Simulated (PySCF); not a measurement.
# C₃H₇BO₂: core binding energies at several levels of theory, part 2 of 3

PySCF 2.14.0. Atoms count from 0. Earlier steps stand in the parts before.

## 6. X-ray photoelectron lines: PBE, X2C

Job settings and geometry (Å):

```
{"job": {"kind": "xps", "xc": "PBE"}, "charge": 0, "multiplicity": 1}
B     -0.406023     1.063499    -0.123944
O      0.934661     0.874397    -0.239257
C      1.449593    -0.398306    -0.570079
C      0.504620    -1.505653    -0.143430
C     -0.885963    -1.223443    -0.680487
O     -1.315865     0.075942    -0.332821
H     -0.805640     2.159235     0.180736
H      2.430691    -0.502672    -0.080883
H      1.624502    -0.441291    -1.660245
H      0.469035    -1.555685     0.958206
H      0.866713    -2.481147    -0.503674
H     -0.900668    -1.322962    -1.780953
H     -1.621065    -1.939146    -0.280625
```

With the program's defaults for keys left out, this is: delta-SCF UKS PBE, pcX-2 on the ionised atom, pcseg-1 elsewhere, spin-free X2C.

The log of the run:

```text
ground state, core basis on atom 0 (B), 150 functions
  cycle   1  E = -293.53885201  |g| = 7.95e-01
  cycle   2  E = -293.22228188  |g| = 1.51e+00
  cycle   3  E = -293.66127921  |g| = 1.35e-01
  cycle   4  E = -293.66482769  |g| = 5.18e-02
  cycle   5  E = -293.66544055  |g| = 1.37e-02
  cycle   6  E = -293.66548302  |g| = 2.75e-03
  cycle   7  E = -293.66548558  |g| = 7.24e-04
  cycle   8  E = -293.66548469  |g| = 2.48e-04
  E(ground) = -293.66549636 Eh
hole in B 1s of atom 0
  cycle   1  E = -286.05911569  |g| = 1.19e+00
  cycle   2  E = -284.54399815  |g| = 1.97e+00
  cycle   3  E = -286.36271735  |g| = 4.17e-01
  cycle   4  E = -286.44002798  |g| = 2.13e-01
  cycle   5  E = -286.46075875  |g| = 6.95e-02
  cycle   6  E = -286.46282805  |g| = 2.80e-02
  cycle   7  E = -286.46306664  |g| = 1.41e-02
  cycle   8  E = -286.46313631  |g| = 5.83e-03
  cycle   9  E = -286.46315031  |g| = 1.18e-03
  cycle  10  E = -286.46315208  |g| = 2.82e-04
  E(ion) = -286.46304646 Eh   <S^2> = 0.7694   hole on atom = 1.000   binding energy = 195.989 eV
ground state, core basis on atom 1 (O), 150 functions
  cycle   1  E = -293.69448855  |g| = 1.15e-01
  cycle   2  E = -293.69357002  |g| = 7.98e-02
  cycle   3  E = -293.69308425  |g| = 9.59e-02
  cycle   4  E = -293.69471597  |g| = 8.78e-03
  cycle   5  E = -293.69473216  |g| = 1.96e-03
  cycle   6  E = -293.69473378  |g| = 4.78e-04
  E(ground) = -293.69461785 Eh
hole in O 1s of atom 1
  cycle   1  E = -273.11818346  |g| = 2.25e+00
  cycle   2  E = -272.03050993  |g| = 2.63e+00
  cycle   3  E = -273.75130669  |g| = 6.90e-01
  cycle   4  E = -273.74094768  |g| = 7.03e-01
  cycle   5  E = -273.93249902  |g| = 1.22e-01
  cycle   6  E = -273.93744881  |g| = 4.92e-02
  cycle   7  E = -273.93854874  |g| = 8.35e-03
  cycle   8  E = -273.93857809  |g| = 1.86e-03
  cycle   9  E = -273.93857913  |g| = 6.59e-04
  cycle  10  E = -273.93857973  |g| = 1.40e-04
  E(ion) = -273.93829922 Eh   <S^2> = 0.7565   hole on atom = 1.000   binding energy = 537.597 eV
ground state, core basis on atom 2 (C), 150 functions
  cycle   1  E = -293.66789279  |g| = 9.44e-02
  cycle   2  E = -293.66526940  |g| = 1.35e-01
  cycle   3  E = -293.66826445  |g| = 4.13e-02
  cycle   4  E = -293.66850627  |g| = 1.98e-02
  cycle   5  E = -293.66858686  |g| = 1.94e-03
  cycle   6  E = -293.66858818  |g| = 4.28e-04
  E(ground) = -293.66849451 Eh
hole in C 1s of atom 2
  cycle   1  E = -282.40076492  |g| = 1.52e+00
  cycle   2  E = -280.24958856  |g| = 2.59e+00
  cycle   3  E = -282.81305824  |g| = 5.51e-01
  cycle   4  E = -282.85619582  |g| = 5.07e-01
  cycle   5  E = -282.94301623  |g| = 1.47e-01
  cycle   6  E = -282.95080986  |g| = 5.56e-02
  cycle   7  E = -282.95194566  |g| = 1.67e-02
  cycle   8  E = -282.95204967  |g| = 3.92e-03
  cycle   9  E = -282.95205731  |g| = 1.00e-03
  cycle  10  E = -282.95205721  |g| = 3.84e-04
  E(ion) = -282.95195740 Eh   <S^2> = 0.7622   hole on atom = 1.000   binding energy = 291.612 eV
ground state, core basis on atom 3 (C), 150 functions
  cycle   1  E = -293.66669164  |g| = 7.32e-02
  cycle   2  E = -293.66661785  |g| = 2.53e-02
  cycle   3  E = -293.66654967  |g| = 3.03e-02
  cycle   4  E = -293.66675904  |g| = 5.08e-03
  cycle   5  E = -293.66676374  |g| = 8.96e-04
  cycle   6  E = -293.66676504  |g| = 2.97e-04
  E(ground) = -293.66672759 Eh
hole in C 1s of atom 3
  cycle   1  E = -282.44227207  |g| = 1.53e+00
  cycle   2  E = -281.25137853  |g| = 2.19e+00
  cycle   3  E = -282.91092141  |g| = 4.60e-01
  cycle   4  E = -282.94457490  |g| = 3.73e-01
  cycle   5  E = -282.99454609  |g| = 5.45e-02
  cycle   6  E = -282.99574197  |g| = 8.20e-03
  cycle   7  E = -282.99577059  |g| = 3.65e-03
  cycle   8  E = -282.99577675  |g| = 8.21e-04
  cycle   9  E = -282.99577767  |g| = 4.30e-04
  E(ion) = -282.99582432 Eh   <S^2> = 0.7605   hole on atom = 1.000   binding energy = 290.370 eV
```

It took 18 s on 1 thread of Arm Neoverse V1, shared host; peak memory 0.53 GiB.

Binding energies by hole, beside the orbital energy of the ground state; the difference holds orbital relaxation and, for a density functional, its self-interaction error:

| hole | stands for | environment | ΔSCF (eV) | −ε (eV) | ⟨S²⟩ |
| --- | --- | --- | --- | --- | --- |
| B1s on B0 | B0 | boron bonded to 2 O, H, in a 6-membered ring | 195.99 | 177.6 | 0.769 |
| O1s on O1 | O1, O5 | oxygen bonded to C, B, in a 6-membered ring | 537.60 | 510.9 | 0.757 |
| C1s on C2 | C2, C4 | sp3 CH2 bonded to O | 291.61 | 270.7 | 0.762 |
| C1s on C3 | C3 | sp3 CH2 in a ring | 290.37 | 269.6 | 0.761 |

Each hole run stands for the others of its class of like atoms.

## 7. Core holes by ΔSCF: HF, X2C

Settings changed since step 6:

```diff
@@ -1,2 +1,2 @@
-{"job": {"kind": "xps", "xc": "PBE"}, "charge": 0, "multiplicity": 1}
+{"job": {"kind": "xps", "xc": "HF"}, "charge": 0, "multiplicity": 1}
 B     -0.406023     1.063499    -0.123944
```

With the program's defaults for keys left out, this is: delta-SCF UKS HF, pcX-2 on the ionised atom, pcseg-1 elsewhere, spin-free X2C.

The log of the run:

```text
ground state, core basis on atom 0 (B), 150 functions
  cycle   1  E = -292.14866105  |g| = 6.94e-01
  cycle   2  E = -292.24269191  |g| = 3.71e-01
  cycle   3  E = -292.26877883  |g| = 6.89e-02
  cycle   4  E = -292.27018536  |g| = 1.32e-02
  cycle   5  E = -292.27023617  |g| = 3.27e-03
  cycle   6  E = -292.27023960  |g| = 6.43e-04
  cycle   7  E = -292.27023981  |g| = 1.71e-04
  E(ground) = -292.27023981 Eh
hole in B 1s of atom 0
  cycle   1  E = -284.63554879  |g| = 1.16e+00
  cycle   2  E = -284.92491197  |g| = 4.71e-01
  cycle   3  E = -285.00485761  |g| = 1.42e-01
  cycle   4  E = -285.01229718  |g| = 3.51e-02
  cycle   5  E = -285.01299049  |g| = 1.33e-02
  cycle   6  E = -285.01328087  |g| = 7.87e-03
  cycle   7  E = -285.01345258  |g| = 3.99e-03
  cycle   8  E = -285.01350053  |g| = 2.09e-03
  cycle   9  E = -285.01351583  |g| = 1.03e-03
  cycle  10  E = -285.01351976  |g| = 3.73e-04
  E(ion) = -285.01351976 Eh   <S^2> = 0.7822   hole on atom = 1.000   binding energy = 197.465 eV
ground state, core basis on atom 1 (O), 150 functions
  cycle   1  E = -292.30300525  |g| = 3.64e-02
  cycle   2  E = -292.30311965  |g| = 8.35e-03
  cycle   3  E = -292.30312961  |g| = 4.81e-03
  cycle   4  E = -292.30313353  |g| = 5.13e-04
  cycle   5  E = -292.30313364  |g| = 2.01e-04
  E(ground) = -292.30313364 Eh
hole in O 1s of atom 1
  cycle   1  E = -271.72606127  |g| = 2.21e+00
  cycle   2  E = -272.24789091  |g| = 1.16e+00
  cycle   3  E = -272.53555839  |g| = 1.11e-01
  cycle   4  E = -272.53905198  |g| = 2.93e-02
  cycle   5  E = -272.53946428  |g| = 1.47e-02
  cycle   6  E = -272.53965140  |g| = 5.58e-03
  cycle   7  E = -272.53968498  |g| = 1.91e-03
  cycle   8  E = -272.53968891  |g| = 6.12e-04
  cycle   9  E = -272.53968937  |g| = 1.91e-04
  E(ion) = -272.53968937 Eh   <S^2> = 0.7682   hole on atom = 1.000   binding energy = 537.791 eV
ground state, core basis on atom 2 (C), 150 functions
  cycle   1  E = -292.27371107  |g| = 4.71e-02
  cycle   2  E = -292.27394360  |g| = 2.69e-02
  cycle   3  E = -292.27406774  |g| = 3.63e-03
  cycle   4  E = -292.27407079  |g| = 6.65e-04
  cycle   5  E = -292.27407092  |g| = 2.89e-04
  E(ground) = -292.27407092 Eh
hole in C 1s of atom 2
  cycle   1  E = -280.97620517  |g| = 1.49e+00
  cycle   2  E = -281.30963493  |g| = 8.06e-01
  cycle   3  E = -281.51733178  |g| = 1.28e-01
  cycle   4  E = -281.52387601  |g| = 3.57e-02
  cycle   5  E = -281.52465828  |g| = 1.87e-02
  cycle   6  E = -281.52520201  |g| = 1.16e-02
  cycle   7  E = -281.52558482  |g| = 4.97e-03
  cycle   8  E = -281.52564495  |g| = 2.25e-03
  cycle   9  E = -281.52565372  |g| = 1.00e-03
  cycle  10  E = -281.52565573  |g| = 5.22e-04
  cycle  11  E = -281.52565635  |g| = 2.12e-04
  E(ion) = -281.52565635 Eh   <S^2> = 0.7964   hole on atom = 1.000   binding energy = 292.479 eV
ground state, core basis on atom 3 (C), 150 functions
  cycle   1  E = -292.27275612  |g| = 2.81e-02
  cycle   2  E = -292.27285175  |g| = 5.09e-03
  cycle   3  E = -292.27285752  |g| = 2.34e-03
  cycle   4  E = -292.27285876  |g| = 4.24e-04
  E(ground) = -292.27285876 Eh
hole in C 1s of atom 3
  cycle   1  E = -281.02553237  |g| = 1.50e+00
  cycle   2  E = -281.37471871  |g| = 7.76e-01
  cycle   3  E = -281.57094078  |g| = 1.13e-01
  cycle   4  E = -281.57611297  |g| = 2.90e-02
  cycle   5  E = -281.57667610  |g| = 1.64e-02
  cycle   6  E = -281.57710331  |g| = 8.82e-03
  cycle   7  E = -281.57730573  |g| = 2.51e-03
  cycle   8  E = -281.57731951  |g| = 7.74e-04
  cycle   9  E = -281.57732037  |g| = 2.92e-04
  E(ion) = -281.57732037 Eh   <S^2> = 0.7855   hole on atom = 1.000   binding energy = 291.040 eV
```

Run time: 17 s. Hardware: 1 thread of Arm Neoverse V1, shared host; peak memory 0.53 GiB.

Binding energies by hole, beside the orbital energy of the ground state; the difference holds orbital relaxation and, for a density functional, its self-interaction error:

```
     hole  stands for                                   environment  ΔSCF (eV)  −ε (eV)   ⟨S²⟩
B1s on B0          B0  boron bonded to 2 O, H, in a 6-membered ring     197.47    207.7  0.782
O1s on O1      O1, O5   oxygen bonded to C, B, in a 6-membered ring     537.79    559.9  0.768
C1s on C2      C2, C4                           sp3 CH2 bonded to O     292.48    307.4  0.796
C1s on C3          C3                             sp3 CH2 in a ring     291.04    306.1  0.786
```

Each hole run stands for the others of its class of like atoms.

## 8. Core-electron binding energies: SCAN, X2C

Settings changed since step 7:

```diff
@@ -1,2 +1,2 @@
-{"job": {"kind": "xps", "xc": "HF"}, "charge": 0, "multiplicity": 1}
+{"job": {"kind": "xps", "basis": "pcX-1"}, "charge": 0, "multiplicity": 1}
 B     -0.406023     1.063499    -0.123944
```

With the program's defaults for keys left out, this is: delta-SCF UKS SCAN, pcX-1 on the ionised atom, pcseg-1 elsewhere, spin-free X2C.

The log of the run:

```text
ground state, core basis on atom 0 (B), 129 functions
  cycle   1  E = -293.76907839  |g| = 7.34e-01
  cycle   2  E = -293.60019878  |g| = 1.20e+00
  cycle   3  E = -293.87209106  |g| = 1.14e-01
  cycle   4  E = -293.87466378  |g| = 3.76e-02
  cycle   5  E = -293.87500319  |g| = 1.00e-02
  cycle   6  E = -293.87502470  |g| = 2.19e-03
  cycle   7  E = -293.87502797  |g| = 1.07e-03
  cycle   8  E = -293.87502627  |g| = 3.42e-04
  E(ground) = -293.89122769 Eh
hole in B 1s of atom 0
  cycle   1  E = -286.24935009  |g| = 1.17e+00
  cycle   2  E = -285.17311988  |g| = 1.71e+00
  cycle   3  E = -286.54912351  |g| = 3.92e-01
  cycle   4  E = -286.62421329  |g| = 1.64e-01
  cycle   5  E = -286.63656940  |g| = 4.86e-02
  cycle   6  E = -286.63756339  |g| = 2.36e-02
  cycle   7  E = -286.63768750  |g| = 1.81e-02
  cycle   8  E = -286.63782631  |g| = 8.98e-03
  cycle   9  E = -286.63786831  |g| = 3.83e-03
  cycle  10  E = -286.63788319  |g| = 1.26e-03
  cycle  11  E = -286.63788595  |g| = 2.75e-04
  E(ion) = -286.65313572 Eh   <S^2> = 0.7875   hole on atom = 1.000   binding energy = 196.959 eV
ground state, core basis on atom 1 (O), 129 functions
  cycle   1  E = -293.87744162  |g| = 2.45e-02
  cycle   2  E = -293.87739613  |g| = 2.12e-02
  cycle   3  E = -293.87744775  |g| = 1.32e-02
  cycle   4  E = -293.87747393  |g| = 2.89e-03
  cycle   5  E = -293.87747477  |g| = 7.15e-04
  cycle   6  E = -293.87747498  |g| = 1.11e-04
  E(ground) = -293.88959929 Eh
hole in O 1s of atom 1
  cycle   1  E = -273.27086245  |g| = 2.22e+00
  cycle   2  E = -272.64938902  |g| = 2.27e+00
  cycle   3  E = -273.95441835  |g| = 5.86e-01
  cycle   4  E = -273.98190045  |g| = 5.03e-01
  cycle   5  E = -274.07859879  |g| = 8.08e-02
  cycle   6  E = -274.08082259  |g| = 2.74e-02
  cycle   7  E = -274.08118735  |g| = 5.77e-03
  cycle   8  E = -274.08120238  |g| = 1.53e-03
  cycle   9  E = -274.08120349  |g| = 7.53e-04
  cycle  10  E = -274.08120337  |g| = 2.49e-04
  E(ion) = -274.09439898 Eh   <S^2> = 0.7615   hole on atom = 1.000   binding energy = 538.655 eV
ground state, core basis on atom 2 (C), 129 functions
  cycle   1  E = -293.87464461  |g| = 3.65e-02
  cycle   2  E = -293.87427795  |g| = 5.34e-02
  cycle   3  E = -293.87487514  |g| = 9.64e-03
  cycle   4  E = -293.87488664  |g| = 5.78e-03
  cycle   5  E = -293.87489446  |g| = 7.80e-04
  cycle   6  E = -293.87489465  |g| = 3.24e-04
  E(ground) = -293.88931971 Eh
hole in C 1s of atom 2
  cycle   1  E = -282.57096282  |g| = 1.50e+00
  cycle   2  E = -281.18720643  |g| = 2.21e+00
  cycle   3  E = -283.04002485  |g| = 4.32e-01
  cycle   4  E = -283.09015405  |g| = 2.97e-01
  cycle   5  E = -283.11923445  |g| = 1.17e-01
  cycle   6  E = -283.12413294  |g| = 2.87e-02
  cycle   7  E = -283.12445888  |g| = 9.87e-03
  cycle   8  E = -283.12450105  |g| = 4.31e-03
  cycle   9  E = -283.12451514  |g| = 1.70e-03
  cycle  10  E = -283.12451922  |g| = 8.30e-04
  cycle  11  E = -283.12451988  |g| = 3.85e-04
  E(ion) = -283.13841253 Eh   <S^2> = 0.7732   hole on atom = 1.000   binding energy = 292.547 eV
ground state, core basis on atom 3 (C), 129 functions
  cycle   1  E = -293.87494207  |g| = 4.53e-02
  cycle   2  E = -293.87465154  |g| = 5.56e-02
  cycle   3  E = -293.87538587  |g| = 2.99e-03
  cycle   4  E = -293.87538581  |g| = 2.29e-03
  cycle   5  E = -293.87538764  |g| = 6.72e-04
  cycle   6  E = -293.87538879  |g| = 1.22e-04
  E(ground) = -293.89050522 Eh
hole in C 1s of atom 3
  cycle   1  E = -282.61592160  |g| = 1.51e+00
  cycle   2  E = -281.86272545  |g| = 1.88e+00
  cycle   3  E = -283.10724693  |g| = 4.10e-01
  cycle   4  E = -283.14654606  |g| = 2.69e-01
  cycle   5  E = -283.17251811  |g| = 4.59e-02
  cycle   6  E = -283.17331707  |g| = 5.64e-03
  cycle   7  E = -283.17333538  |g| = 3.31e-03
  cycle   8  E = -283.17334299  |g| = 1.71e-03
  cycle   9  E = -283.17334408  |g| = 1.17e-03
  cycle  10  E = -283.17334597  |g| = 5.07e-04
  cycle  11  E = -283.17334512  |g| = 1.32e-04
  E(ion) = -283.18794964 Eh   <S^2> = 0.7678   hole on atom = 1.000   binding energy = 291.231 eV
```

Wall time 27 s (1 thread of Arm Neoverse V1, shared host); peak memory 0.53 GiB.

Binding energies by hole, beside the orbital energy of the ground state; the difference holds orbital relaxation and, for a density functional, its self-interaction error:

```
     hole  stands for                                   environment  ΔSCF (eV)  −ε (eV)   ⟨S²⟩
B1s on B0          B0  boron bonded to 2 O, H, in a 6-membered ring     196.96    180.6  0.787
O1s on O1      O1, O5   oxygen bonded to C, B, in a 6-membered ring     538.65    516.7  0.761
C1s on C2      C2, C4                           sp3 CH2 bonded to O     292.55    275.2  0.773
C1s on C3          C3                             sp3 CH2 in a ring     291.23    274.0  0.768
```

Each hole run stands for the others of its class of like atoms.

## 9. Core holes by ΔSCF: SCAN, X2C

Settings changed since step 8:

```diff
@@ -1,2 +1,2 @@
-{"job": {"kind": "xps", "basis": "pcX-1"}, "charge": 0, "multiplicity": 1}
+{"job": {"kind": "xps", "basis": "def2-TZVP"}, "charge": 0, "multiplicity": 1}
 B     -0.406023     1.063499    -0.123944
```

Method: delta-SCF UKS SCAN, def2-TZVP on the ionised atom, pcseg-1 elsewhere, spin-free X2C.

The log of the run:

```text
ground state, core basis on atom 0 (B), 136 functions
  cycle   1  E = -293.78403237  |g| = 7.48e-01
  cycle   2  E = -293.59918088  |g| = 1.24e+00
  cycle   3  E = -293.89113256  |g| = 1.17e-01
  cycle   4  E = -293.89382055  |g| = 3.88e-02
  cycle   5  E = -293.89417888  |g| = 1.10e-02
  cycle   6  E = -293.89420562  |g| = 2.24e-03
  cycle   7  E = -293.89420686  |g| = 1.26e-03
  cycle   8  E = -293.89420724  |g| = 5.04e-04
  cycle   9  E = -293.89420793  |g| = 1.22e-04
  E(ground) = -293.91009469 Eh
hole in B 1s of atom 0
  cycle   1  E = -286.26746248  |g| = 1.15e+00
  cycle   2  E = -285.25037734  |g| = 1.59e+00
  cycle   3  E = -286.54123387  |g| = 4.24e-01
  cycle   4  E = -286.63457225  |g| = 1.49e-01
  cycle   5  E = -286.64468186  |g| = 5.11e-02
  cycle   6  E = -286.64581425  |g| = 2.18e-02
  cycle   7  E = -286.64597659  |g| = 1.16e-02
  cycle   8  E = -286.64603716  |g| = 7.54e-03
  cycle   9  E = -286.64607287  |g| = 3.50e-03
  cycle  10  E = -286.64609061  |g| = 1.26e-03
  cycle  11  E = -286.64609427  |g| = 3.88e-04
  E(ion) = -286.66174976 Eh   <S^2> = 0.7808   hole on atom = 1.000   binding energy = 197.238 eV
ground state, core basis on atom 1 (O), 136 functions
  cycle   1  E = -293.92000523  |g| = 5.60e-02
  cycle   2  E = -293.91833801  |g| = 1.10e-01
  cycle   3  E = -293.92048990  |g| = 8.55e-03
  cycle   4  E = -293.92049932  |g| = 4.34e-03
  cycle   5  E = -293.92050375  |g| = 6.76e-04
  cycle   6  E = -293.92050258  |g| = 2.71e-04
  E(ground) = -293.93311214 Eh
hole in O 1s of atom 1
  cycle   1  E = -273.30906349  |g| = 2.14e+00
  cycle   2  E = -272.71602123  |g| = 2.07e+00
  cycle   3  E = -273.94852814  |g| = 6.39e-01
  cycle   4  E = -274.01596458  |g| = 4.77e-01
  cycle   5  E = -274.10152196  |g| = 8.69e-02
  cycle   6  E = -274.10419308  |g| = 2.71e-02
  cycle   7  E = -274.10454827  |g| = 4.87e-03
  cycle   8  E = -274.10456007  |g| = 1.56e-03
  cycle   9  E = -274.10456117  |g| = 7.26e-04
  cycle  10  E = -274.10456125  |g| = 2.93e-04
  E(ion) = -274.11800286 Eh   <S^2> = 0.7613   hole on atom = 1.000   binding energy = 539.197 eV
ground state, core basis on atom 2 (C), 136 functions
  cycle   1  E = -293.89576003  |g| = 7.75e-02
  cycle   2  E = -293.89264450  |g| = 1.50e-01
  cycle   3  E = -293.89680184  |g| = 1.03e-02
  cycle   4  E = -293.89681920  |g| = 4.21e-03
  cycle   5  E = -293.89682375  |g| = 5.96e-04
  cycle   6  E = -293.89682346  |g| = 2.13e-04
  E(ground) = -293.91169263 Eh
hole in C 1s of atom 2
  cycle   1  E = -282.59259028  |g| = 1.47e+00
  cycle   2  E = -281.24887535  |g| = 2.08e+00
  cycle   3  E = -283.03406085  |g| = 4.59e-01
  cycle   4  E = -283.10226667  |g| = 2.82e-01
  cycle   5  E = -283.12809853  |g| = 1.15e-01
  cycle   6  E = -283.13289329  |g| = 2.82e-02
  cycle   7  E = -283.13322544  |g| = 9.66e-03
  cycle   8  E = -283.13326499  |g| = 4.47e-03
  cycle   9  E = -283.13328174  |g| = 1.95e-03
  cycle  10  E = -283.13328511  |g| = 7.92e-04
  cycle  11  E = -283.13328575  |g| = 4.47e-04
  E(ion) = -283.14722286 Eh   <S^2> = 0.7723   hole on atom = 1.000   binding energy = 292.916 eV
ground state, core basis on atom 3 (C), 136 functions
  cycle   1  E = -293.89454897  |g| = 2.29e-02
  cycle   2  E = -293.89450774  |g| = 2.66e-02
  cycle   3  E = -293.89465622  |g| = 5.61e-03
  cycle   4  E = -293.89466148  |g| = 3.23e-03
  cycle   5  E = -293.89466363  |g| = 5.21e-04
  cycle   6  E = -293.89466307  |g| = 2.39e-04
  E(ground) = -293.91033492 Eh
hole in C 1s of atom 3
  cycle   1  E = -282.63459759  |g| = 1.47e+00
  cycle   2  E = -281.89292072  |g| = 1.77e+00
  cycle   3  E = -283.09517840  |g| = 4.50e-01
  cycle   4  E = -283.15188456  |g| = 2.71e-01
  cycle   5  E = -283.17848653  |g| = 3.88e-02
  cycle   6  E = -283.17909777  |g| = 6.26e-03
  cycle   7  E = -283.17912009  |g| = 3.30e-03
  cycle   8  E = -283.17912797  |g| = 1.98e-03
  cycle   9  E = -283.17912930  |g| = 1.20e-03
  cycle  10  E = -283.17913126  |g| = 5.30e-04
  cycle  11  E = -283.17913094  |g| = 1.37e-04
  E(ion) = -283.19383167 Eh   <S^2> = 0.7669   hole on atom = 1.000   binding energy = 291.611 eV
```

Wall time 30 s (1 thread of Arm Neoverse V1, shared host); peak memory 0.53 GiB.

Binding energies by hole, beside the orbital energy of the ground state; the difference holds orbital relaxation and, for a density functional, its self-interaction error:

```
     hole  stands for                                   environment  ΔSCF (eV)  −ε (eV)   ⟨S²⟩
B1s on B0          B0  boron bonded to 2 O, H, in a 6-membered ring     197.24    180.6  0.781
O1s on O1      O1, O5   oxygen bonded to C, B, in a 6-membered ring     539.20    516.8  0.761
C1s on C2      C2, C4                           sp3 CH2 bonded to O     292.92    275.2  0.772
C1s on C3          C3                             sp3 CH2 in a ring     291.61    274.0  0.767
```

Each hole run stands for the others of its class of like atoms.

(Continued in part 3 of 3.)
